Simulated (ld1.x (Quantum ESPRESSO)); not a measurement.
**Ac, TM: a sweep of the radius of the f waves**

One potential is built and tested. Then the radius of the f waves is changed, to learn what it costs or gains.

The numbers are computed with ld1.x (Quantum ESPRESSO) 7.5 (PBEsol, scalar-relativistic, spin-unpolarised reference atom).

10 further runs of the same task are left out: 5 that didn't finish, 5 set aside as unsound or not needed.

## 1. Settings

The settings as typed:

- element: actinium (Ac, Z = 89)
- type: norm-conserving Troullier–Martins (Kleinman–Bylander form)
- frozen core: [Rn]
- valence charge: 3
- reference configuration: 6d1 7s2 7p0
- partial waves: 7p (bound, empty): rc 3.95 bohr; 6d (bound): rc 3.70 bohr; 5f channel at -0.15 Ry: rc 4.20 bohr; 7s (bound): rc 3.55 bohr
- local potential: the s channel
- core correction: Bessel-smoothed model core, default radius (core density twice the valence density)

The outer shells as boxes (Hund's rule for the drawing; the calculation is spin-unpolarised):

```
[Rn] core
6d [↑ ][  ][  ][  ][  ]
7s [↑↓]
7p [  ][  ][  ]
```

An earlier all-electron run gives the scale for the radii.

All-electron outer shells of the reference configuration (PBEsol, scalar-relativistic, ld1.x):

| shell | level (eV) | outermost node (bohr) | outermost maximum (bohr) |
| --- | --- | --- | --- |
| 6s | -40.65 | 0.83 | 1.45 |
| 6p | -20.14 | 0.95 | 1.75 |
| 7s | -3.97 | 1.90 | 3.76 |
| 6d | -2.27 | 1.17 | 2.65 |
| 7p | -1.16 | 2.40 | 5.20 |

## 2. Generation of the first potential

Contents of Ac.in:

```
 &input
   title='Ac', zed=89., rel=1, dft='PBESOL', iswitch=3,
   config='[Rn] 5f-2 6d1 7s2 7p0',
   nld=4, rlderiv=4.55, eminld=-2.0, emaxld=5.0, deld=0.02
 /
 &inputp
   pseudotype=2, tm=.true., lloc=0,
   nlcc=.true., new_core_ps=.true.,
   file_pseudopw='Ac.UPF', file_wfcaegen='ae.wfc', file_wfcncgen='nc.wfc', file_beta='beta', file_chi='chi'
 /
4
7P  2  1   0.00   0.00  3.95  3.95  0.0
6D  3  2   1.00   0.00  3.70  3.70  0.0
5F  4  3  -2.00  -0.15  4.20  4.20  0.0
7S  1  0   2.00   0.00  3.55  3.55  0.0
 &test
   configts(1)='6d1 7s2 7p0'
 /
```

The run is started by

```bash
$ ld1.x < Ac.in > Ac.out
```

Output in Ac.out (without the banner and most projector matrices):

```text
     Program LD1 v.7.5
     --------------------------- All-electron run ----------------------------

     Ac
     scalar relativistic calculation

     atomic number is 89.00
     dft =PBESOL   lsd =0 sic =0 latt =0  beta=0.20 tr2=1.0E-14
     Exchange-correlation= PBESOL
                           (   1   4  10   8   0   0   0)
     mesh =1289 r(mesh) = 100.62127 a.u. xmin = -7.00 dx = 0.01250
     1 Ry =  13.60569312 eV, c = 137.03599908

     n l     nl                  e(Ry)          e(Ha)          e(eV)
     1 0     1S 1( 2.00)     -7870.9369     -3935.4684   -107089.5519
     2 0     2S 1( 2.00)     -1453.0491      -726.5246    -19769.7402
     2 1     2P 1( 6.00)     -1219.7391      -609.8696    -16595.3965
     3 0     3S 1( 2.00)      -362.3297      -181.1649     -4929.7470
     3 1     3P 1( 6.00)      -297.0282      -148.5141     -4041.2748
     4 0     4S 1( 2.00)       -90.0001       -45.0001     -1224.5139
     4 1     4P 1( 6.00)       -68.6513       -34.3257      -934.0486
     3 2     3D 1(10.00)      -237.6072      -118.8036     -3232.8112
     5 0     5S 1( 2.00)       -19.3121        -9.6561      -262.7550
     5 1     5P 1( 6.00)       -12.8668        -6.4334      -175.0611
     4 2     4D 1(10.00)       -46.2327       -23.1164      -629.0286
     6 0     6S 1( 2.00)        -2.9875        -1.4938       -40.6476
     5 2     5D 1(10.00)        -5.8872        -2.9436       -80.1000
     4 3     4F 1(14.00)       -22.1075       -11.0537      -300.7878
     6 1     6P 1( 6.00)        -1.4802        -0.7401       -20.1393
     6 2     6D 1( 1.00)        -0.1668        -0.0834        -2.2697
     7 0     7S 1( 2.00)        -0.2921        -0.1460        -3.9741
     7 1     7P 1( 0.00)        -0.0856        -0.0428        -1.1644

     final scf error:  5.6E-15 reached in  31 iterations

     Etot =  -51394.888394 Ry,  -25697.444197 Ha, -699263.079574 eV

     Ekin =   59714.140018 Ry,   29857.070009 Ha,  812452.264190 eV
     Encl = -129502.244653 Ry,  -64751.122327 Ha,-1761967.799493 eV
     Eh   =   19270.016174 Ry,    9635.008087 Ha,  262181.926533 eV
     Exc  =    -876.799932 Ry,    -438.399966 Ha,  -11929.470804 eV

     normalization and overlap integrals

     s(1S/1S) =  1.000000  <r> =   0.0143  <r2> =    0.0003  r(max) =   0.0086
     s(2S/2S) =  1.000000  <r> =   0.0602  <r2> =    0.0043  r(max) =   0.0510
     s(2P/2P) =  1.000000  <r> =   0.0556  <r2> =    0.0038  r(max) =   0.0428
     s(3S/3S) =  1.000000  <r> =   0.1552  <r2> =    0.0276  r(max) =   0.1439
     s(3P/3P) =  1.000000  <r> =   0.1588  <r2> =    0.0293  r(max) =   0.1457
     s(4S/4S) =  1.000000  <r> =   0.3377  <r2> =    0.1286  r(max) =   0.3203
     s(4P/4P) =  1.000000  <r> =   0.3626  <r2> =    0.1493  r(max) =   0.3409
     s(3D/3D) =  1.000000  <r> =   0.1442  <r2> =    0.0243  r(max) =   0.1193
     s(5S/5S) =  1.000000  <r> =   0.7138  <r2> =    0.5694  r(max) =   0.6696
     s(5P/5P) =  1.000000  <r> =   0.8047  <r2> =    0.7268  r(max) =   0.7493
     s(4D/4D) =  1.000000  <r> =   0.3774  <r2> =    0.1640  r(max) =   0.3452
     s(6S/6S) =  1.000000  <r> =   1.5983  <r2> =    2.8541  r(max) =   1.4533
     s(5D/5D) =  1.000000  <r> =   0.9609  <r2> =    1.0501  r(max) =   0.8597
     s(4F/4F) =  1.000000  <r> =   0.3788  <r2> =    0.1688  r(max) =   0.3009
     s(6P/6P) =  1.000000  <r> =   1.9754  <r2> =    4.3959  r(max) =   1.7531
     s(6D/6D) =  1.000000  <r> =   3.5440  <r2> =   14.9738  r(max) =   2.6482
     s(7S/7S) =  1.000000  <r> =   4.3168  <r2> =   21.0040  r(max) =   3.7579
     s(7P/7P) =  1.000000  <r> =   6.2534  <r2> =   44.7730  r(max) =   5.2011

     ------------------------ End of All-electron run ------------------------

     --------------------- Generating NC pseudopotential ---------------------

      Generating local pot.: lloc=0, matching radius rcloc =   3.5500

      Computing core charge for nlcc:

       r > 2.82 : true rho core
      Core charge pseudized with two Bessel functions
      Integrated core pseudo-charge :  10.67

      Wfc   7P  rcut= 3.902  Using Troullier-Martins method

      Wfc   6D  rcut= 3.711  Using Troullier-Martins method

      Wfc   5F  rcut= 4.205  Using Troullier-Martins method

     ------------------- End of pseudopotential generation -------------------

     [... the all-electron block is printed once more ...]


     Computing logarithmic derivative in   4.56142
     Computing logarithmic derivative in   4.56142
     Computing the partial wave expansion
       no projector for channel:   0
     R is outside the sphere for l=    1 j= 0.00
     R is outside the sphere for l=    2 j= 0.00
     R is outside the sphere for l=    3 j= 0.00

     ---------------------- Testing the pseudopotential ----------------------

     Ac
     scalar relativistic calculation

     atomic number is 89.00   valence charge is  3.00
     dft =PBESOL   lsd =0 sic =0 latt =0  beta=0.20 tr2=1.0E-14
     mesh =1289 r(mesh) = 100.62127 xmin = -7.00 dx = 0.01250

     n l     nl             e AE (Ry)        e PS (Ry)    De AE-PS (Ry)
     3 2     6D   1( 1.00)       -0.16682       -0.16682        0.00000
     1 0     7S   1( 2.00)       -0.29209       -0.29209        0.00000
     2 1     7P   1( 0.00)       -0.08558       -0.08558       -0.00000

     eps = 4.9E-15  iter =  9

     Etot =  -51394.888394 Ry,  -25697.444197 Ha, -699263.079574 eV
     Etotps =   -12.448889 Ry,      -6.224445 Ha,    -169.375766 eV

     Ekin =       1.333445 Ry,       0.666722 Ha,      18.142438 eV
     Encl =      -3.785849 Ry,      -1.892924 Ha,     -51.509097 eV
     Ehrt =       1.990407 Ry,       0.995204 Ha,      27.080870 eV
     Ecxc =     -11.137900 Ry,      -5.568950 Ha,    -151.538852 eV
     (Ecc =      -9.877424 Ry,      -4.938712 Ha,    -134.389200 eV)
     Epseu=      -0.848992 Ry,      -0.424496 Ha,     -11.551124 eV

     ---------------------- End of pseudopotential test ----------------------
```

It took 2.1 s on 1 thread of Neoverse-V1, shared host. This counts the later configuration tests of the new file too.

All-electron and pseudo partial waves u(r) = r·R(r), from the program's wave files:

```
r (bohr)    7p AE   7p PS
   0.210  -0.0412  0.0040
   0.420   0.0094  0.0152
   0.630   0.1200  0.0321
   0.840   0.0526  0.0519
   1.050  -0.0685  0.0718
   1.260  -0.1590  0.0896
   1.470  -0.1979  0.1041
   1.680  -0.1914  0.1151
   1.890  -0.1532  0.1241
   2.100  -0.0958  0.1328
   2.310  -0.0293  0.1434
   2.520   0.0396  0.1579
   2.730   0.1063  0.1782
   2.940   0.1685  0.2055
   3.150   0.2247  0.2395
   3.360   0.2744  0.2783
   3.570   0.3174  0.3178
   3.780   0.3537  0.3537
   3.990   0.3838  0.3838
   4.200   0.4078  0.4078
   4.410   0.4262  0.4262
   4.620   0.4395  0.4395
   4.830   0.4482  0.4482
   5.040   0.4527  0.4527
   5.250   0.4535  0.4535
   5.460   0.4511  0.4511
```

## 3. Configuration tests

Contents of Ac.test.in:

```
 &input
   title='Ac', zed=89., rel=1, dft='PBESOL', iswitch=2,
   config='[Rn] 5f-2 6d1 7s2 7p0'
 /
 &test
   file_pseudo='Ac.UPF', nconf=8,
   configts(1)='6d1 7s2 7p0',
   configts(2)='6d1 7s1 7p0',
   configts(3)='6d1 7s0 7p0',
   configts(4)='6d1 7s1.5 7p0',
   configts(5)='6d1 7s0 7p2',
   configts(6)='6d1 7s0 7p1',
   configts(7)='6d0 7s2 7p0',
   configts(8)='6d2 7s1 7p0'
 /
```

The run is started by

```bash
$ ld1.x < Ac.test.in > Ac.test.out
```

Ac.test.out, the pseudopotential blocks:

```text
     ---------------------- Testing the pseudopotential ----------------------

     Ac
     scalar relativistic calculation

     atomic number is 89.00   valence charge is  3.00
     dft =PBESOL   lsd =0 sic =0 latt =0  beta=0.20 tr2=1.0E-14
     mesh =1289 r(mesh) = 100.62127 xmin = -7.00 dx = 0.01250

     n l     nl             e AE (Ry)        e PS (Ry)    De AE-PS (Ry)
     3 2     6D   1( 1.00)       -0.16682       -0.16682        0.00000
     1 0     7S   1( 2.00)       -0.29209       -0.29209        0.00000
     2 1     7P   1( 0.00)       -0.08558       -0.08558       -0.00000

     eps = 3.8E-16  iter =  9

     Etot =  -51394.888394 Ry,  -25697.444197 Ha, -699263.079575 eV
     Etotps =   -12.448889 Ry,      -6.224444 Ha,    -169.375760 eV

     Ekin =       1.333445 Ry,       0.666722 Ha,      18.142442 eV
     Encl =      -3.785849 Ry,      -1.892924 Ha,     -51.509097 eV
     Ehrt =       1.990407 Ry,       0.995204 Ha,      27.080870 eV
     Ecxc =     -11.137900 Ry,      -5.568950 Ha,    -151.538852 eV
     (Ecc =      -9.877424 Ry,      -4.938712 Ha,    -134.389200 eV)
     Epseu=      -0.848992 Ry,      -0.424496 Ha,     -11.551124 eV

     ---------------------- End of pseudopotential test ----------------------

     ---------------------- Testing the pseudopotential ----------------------

     Ac
     [...]
     n l     nl             e AE (Ry)        e PS (Ry)    De AE-PS (Ry)
     3 2     6D   1( 1.00)       -0.54948       -0.55113        0.00165
     1 0     7S   1( 1.00)       -0.64006       -0.64186        0.00180
     2 1     7P   1( 0.00)       -0.37594       -0.37728        0.00133

     eps = 9.9E-15  iter =  7

     Etot =  -51394.425553 Ry,  -25697.212776 Ha, -699256.782301 eV
     Etotps =   -11.985315 Ry,      -5.992658 Ha,    -163.068524 eV
     dEtot_ae =       0.462841 Ry
     dEtot_ps =       0.463573 Ry,   Delta E=      -0.000732 Ry

     [...]
     ---------------------- End of pseudopotential test ----------------------

     ---------------------- Testing the pseudopotential ----------------------

     Ac
     [...]
     n l     nl             e AE (Ry)        e PS (Ry)    De AE-PS (Ry)
     3 2     6D   1( 1.00)       -0.97990       -0.99060        0.01070  !
     1 0     7S   1( 0.00)       -1.01660       -1.02721        0.01061  !
     2 1     7P   1( 0.00)       -0.69726       -0.70870        0.01144  !

     eps = 9.8E-18  iter =  7

     Etot =  -51393.599605 Ry,  -25696.799803 Ha, -699245.544716 eV
     Etotps =   -11.153790 Ry,      -5.576895 Ha,    -151.755040 eV
     dEtot_ae =       1.288788 Ry
     dEtot_ps =       1.295099 Ry,   Delta E=      -0.006311 Ry

     [...]
     ---------------------- End of pseudopotential test ----------------------

     ---------------------- Testing the pseudopotential ----------------------

     Ac
     [...]
     n l     nl             e AE (Ry)        e PS (Ry)    De AE-PS (Ry)
     3 2     6D   1( 1.00)       -0.35099       -0.35130        0.00031
     1 0     7S   1( 1.50)       -0.46142       -0.46188        0.00046
     2 1     7P   1( 0.00)       -0.22555       -0.22574        0.00019

     eps = 7.5E-15  iter =  6

     Etot =  -51394.700530 Ry,  -25697.350265 Ha, -699260.523558 eV
     Etotps =   -12.260883 Ry,      -6.130441 Ha,    -166.817808 eV
     dEtot_ae =       0.187864 Ry
     dEtot_ps =       0.188006 Ry,   Delta E=      -0.000142 Ry

     [...]
     ---------------------- End of pseudopotential test ----------------------

     ---------------------- Testing the pseudopotential ----------------------

     Ac
     [...]
     n l     nl             e AE (Ry)        e PS (Ry)    De AE-PS (Ry)
     3 2     6D   1( 1.00)       -0.29737       -0.30082        0.00344
     1 0     7S   1( 0.00)       -0.39259       -0.39436        0.00177
     2 1     7P   1( 2.00)       -0.16641       -0.16573       -0.00068

     eps = 2.9E-15  iter =  9

     Etot =  -51394.455581 Ry,  -25697.227790 Ha, -699257.190852 eV
     Etotps =   -12.013692 Ry,      -6.006846 Ha,    -163.454603 eV
     dEtot_ae =       0.432813 Ry
     dEtot_ps =       0.435197 Ry,   Delta E=      -0.002384 Ry

     [...]
     ---------------------- End of pseudopotential test ----------------------

     ---------------------- Testing the pseudopotential ----------------------

     Ac
     [...]
     n l     nl             e AE (Ry)        e PS (Ry)    De AE-PS (Ry)
     3 2     6D   1( 1.00)       -0.61531       -0.61833        0.00302
     1 0     7S   1( 0.00)       -0.69150       -0.69391        0.00240
     2 1     7P   1( 1.00)       -0.42709       -0.42731        0.00022

     eps = 8.4E-15  iter =  8

     Etot =  -51394.161209 Ry,  -25697.080605 Ha, -699253.185727 eV
     Etotps =   -11.719652 Ry,      -5.859826 Ha,    -159.453982 eV
     dEtot_ae =       0.727184 Ry
     dEtot_ps =       0.729237 Ry,   Delta E=      -0.002053 Ry

     [...]
     ---------------------- End of pseudopotential test ----------------------

     ---------------------- Testing the pseudopotential ----------------------

     Ac
     [...]
     n l     nl             e AE (Ry)        e PS (Ry)    De AE-PS (Ry)
     3 2     6D   1( 0.00)       -0.60665       -0.61546        0.00881  !
     1 0     7S   1( 2.00)       -0.68471       -0.68722        0.00251
     2 1     7P   1( 0.00)       -0.40707       -0.40817        0.00110

     eps = 2.6E-15  iter =  7

     Etot =  -51394.509771 Ry,  -25697.254886 Ha, -699257.928154 eV
     Etotps =   -12.066823 Ry,      -6.033412 Ha,    -164.177492 eV
     dEtot_ae =       0.378622 Ry
     dEtot_ps =       0.382066 Ry,   Delta E=      -0.003443 Ry

     [...]
     ---------------------- End of pseudopotential test ----------------------

     ---------------------- Testing the pseudopotential ----------------------

     Ac
     [...]
     n l     nl             e AE (Ry)        e PS (Ry)    De AE-PS (Ry)
     3 2     6D   1( 2.00)       -0.13641       -0.13436       -0.00205
     1 0     7S   1( 1.00)       -0.26984       -0.27117        0.00133
     2 1     7P   1( 0.00)       -0.07633       -0.07805        0.00172

     eps = 7.3E-15  iter = 10

     Etot =  -51394.759074 Ry,  -25697.379537 Ha, -699261.320091 eV
     Etotps =   -12.317493 Ry,      -6.158746 Ha,    -167.588026 eV
     dEtot_ae =       0.129320 Ry
     dEtot_ps =       0.131396 Ry,   Delta E=      -0.002076 Ry

     [...]
     ---------------------- End of pseudopotential test ----------------------
```

The tests as a table, with energies relative to 6d1 7s2 7p0.

| valence configuration | charge | ΔE all-electron (eV) | error AE − PS (meV) |
| --- | --- | --- | --- |
| 6d1 7s1 7p0 | +1 | 6.297 | -10.0 |
| 6d1 7s0 7p0 | +2 | 17.535 | -86 |
| 6d1 7s1.5 7p0 | +0.5 | 2.556 | -1.9 |
| 6d1 7s0 7p2 | 0 | 5.889 | -32 |
| 6d1 7s0 7p1 | +1 | 9.894 | -28 |
| 6d0 7s2 7p0 | +1 | 5.151 | -47 |
| 6d2 7s1 7p0 | 0 | 1.759 | -28 |

## 4. Scattering by logarithmic derivatives

Taken from the files of the generation run. The phase is arctan(r·u′/u) with u = r·R, unwrapped, with energies in Ry. A pole is an energy at which the radial function vanishes at the test radius. The pseudo phase is shifted by a multiple of π to meet the all-electron one at the reference energy. Levels narrower than the energy grid can be missing from the poles. The last column is the largest difference on the grid between −1 and +1 Ry.

| channel | radius (bohr) | reference (Ry) | poles AE | poles PS | window around the reference with phases within 0.05 rad (Ry) | largest difference near zero (rad) |
| --- | --- | --- | --- | --- | --- | --- |
| s | 4.56 | -0.29 | 0.27, 3.29 | 0.25, 2.23, 4.54 | below 0.8 | 0.065 |
| p | 4.56 | -0.09 | -1.46, 1.01, 4.33 | 0.79, 3.81 | -1.4 to 0.5 | 0.071 |
| d | 4.56 | -0.17 | 0.06, 2.31 | 0.06, 2.66 | below 0.7 | 0.210 |
| f | 4.56 | -0.15 | 0.05, 1.65, 4.37 | 0.08, 2.55 | below -0.1 | 1.300 |

Phases (rad) along the scan:

```
E (Ry)    f AE    f PS    d AE    d PS
 -2.00   1.423   1.423   1.409   1.410
 -1.52   1.404   1.404   1.383   1.383
 -1.04   1.375   1.375   1.333   1.334
 -0.56   1.319   1.321   1.184   1.185
 -0.08   0.968   0.979  -1.352  -1.351
  0.40  -2.067  -1.914  -1.790  -1.776
  0.88  -4.053  -2.752  -2.461  -2.252
  1.36  -4.618  -4.340  -4.381  -4.218
  1.84  -4.760  -4.593  -4.625  -4.570
  2.32  -4.905  -4.684  -4.715  -4.670
  2.80  -5.836  -4.739  -4.783  -4.728
  3.28  -7.617  -4.789  -4.880  -4.778
  3.76  -7.776  -4.854  -5.269  -4.843
  4.24  -7.841  -4.989  -7.445  -4.991
  4.72  -7.889  -5.753  -7.719  -6.169
```

(Continued in part 2 of 2.)
